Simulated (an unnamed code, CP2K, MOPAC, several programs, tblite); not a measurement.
# AgTlTe₂ (ordering on zincblende) from semi-empirical methods to plane-wave DFT

An ordered 8-atom cell of AgTlTe₂ on the zincblende lattice (P-4m2), relaxed with r2SCAN in the unnamed code, was computed with several methods. Space group P-4m2 (No. 115), tetragonal; conventional cell a = 4.734 Å, c = 12.846 Å, 35.98 Å³ an atom. Ag has 4 Te at 2.76–2.78 Å; Te has 4 Ag at 2.76 Å; Te has 2 Ag at 2.78 Å and 2 Tl at 2.90 Å; Tl has 4 Te at 2.90–3.02 Å; Te has 4 Tl at 3.02 Å. These are computed values for a spin-unpolarised cell that may be hypothetical; none is a measurement.

Space group P-4m2 (No. 115). a = 4.734 Å, b = 4.734 Å, c = 12.846 Å, α = 90.00°, β = 90.00°, γ = 90.00°

| atom | site | symmetry | x | y | z |
| --- | --- | --- | --- | --- | --- |
| Ag | 2g | 2mm. | 0.5000 | 0.0000 | 0.8897 |
| Te | 1b | -4m2 | 0.5000 | 0.5000 | 0.0000 |
| Te | 2e | 2mm. | 0.0000 | 0.0000 | 0.2238 |
| Tl | 2g | 2mm. | 0.5000 | 0.0000 | 0.3543 |
| Te | 1c | -4m2 | 0.5000 | 0.5000 | 0.5000 |

Gaps and times are for a single point on this cell; volume and bulk modulus come from each method's own relaxation or energy curve at fixed shape, which is too stiff where a cell has free coordinates or axes. Times are rough, from shared hosts (Arm Neoverse V1), and each method has its own mesh and cell size. A double dagger marks a value from a curve with shape and coordinates held. PM7 (MOPAC): levels, charges or heat of formation failed a check of plausibility, so no values are given. PM6 (MOPAC), PM7 (MOPAC), GFN1-xTB (tblite), GFN2-xTB (tblite) treat a cluster of cells at its zone centre, which samples few k points: where these miss a band edge, the gap comes out too large for that reason alone. Gaps from k meshes are read at a limited set of points (mesh, symmetry points, PBE's band edges), so each method's own least gap may be somewhat smaller. xTB and the PM methods were fitted mostly to molecules, and can miss a solid's gap by electronvolts. Minimal bases can be far off for gaps. d marks a direct gap, i an indirect one (no mark: not told apart), a dash a value that wasn't computed or didn't pass its checks.

```json
{"method": "GFN1-xTB (tblite)", "kind": "tight binding", "gap (eV)": "0", "own volume (Å³/atom)": "36.45‡", "bulk modulus (GPa)": "51‡", "atoms computed": "32", "processor time": "–"}
{"method": "GFN2-xTB (tblite)", "kind": "tight binding", "gap (eV)": "0", "own volume (Å³/atom)": "–", "bulk modulus (GPa)": "–", "atoms computed": "32", "processor time": "–"}
{"method": "PM6 (MOPAC)", "kind": "semi-empirical", "gap (eV)": "3.33", "own volume (Å³/atom)": "–", "bulk modulus (GPa)": "–", "atoms computed": "32", "processor time": "–"}
{"method": "light PBE (260 eV, its own mesh)", "kind": "light plane-wave", "gap (eV)": "overlap 0.18", "own volume (Å³/atom)": "–", "bulk modulus (GPa)": "–", "atoms computed": "8", "processor time": "10 s"}
{"method": "PBE/SZV (CP2K)", "kind": "small basis", "gap (eV)": "overlap 0.33", "own volume (Å³/atom)": "–", "bulk modulus (GPa)": "–", "atoms computed": "8", "processor time": "–"}
{"method": "PBE/DZVP (CP2K)", "kind": "small basis", "gap (eV)": "overlap 0.36", "own volume (Å³/atom)": "37.96‡", "bulk modulus (GPa)": "30‡", "atoms computed": "8", "processor time": "–"}
{"method": "PBE", "kind": "semilocal", "gap (eV)": "overlap 0.39", "own volume (Å³/atom)": "37.13", "bulk modulus (GPa)": "31‡", "atoms computed": "8", "processor time": "57 s"}
{"method": "PM7 (MOPAC)", "kind": "semi-empirical", "gap (eV)": "–", "own volume (Å³/atom)": "–", "bulk modulus (GPa)": "–", "atoms computed": "32", "processor time": "–"}
{"method": "r2SCAN", "kind": "semilocal", "gap (eV)": "overlap 0.32", "own volume (Å³/atom)": "35.98", "bulk modulus (GPa)": "36‡", "atoms computed": "8", "processor time": "110 s"}
```

Volumes against r2SCAN's: PBE +3.2 %.

With PBE and r2SCAN the bands overlap or touch, or nearly. Semilocal functionals can close a real gap, so this doesn't show a metal; small gaps of other methods may in turn close between the points read or with spin-orbit coupling, and the solid may be a semimetal.

Spin-orbit coupling is left out; in compounds of Pb, Bi, Tl or Hg it can lower a gap by up to about 1 eV, split its edges or invert the bands.
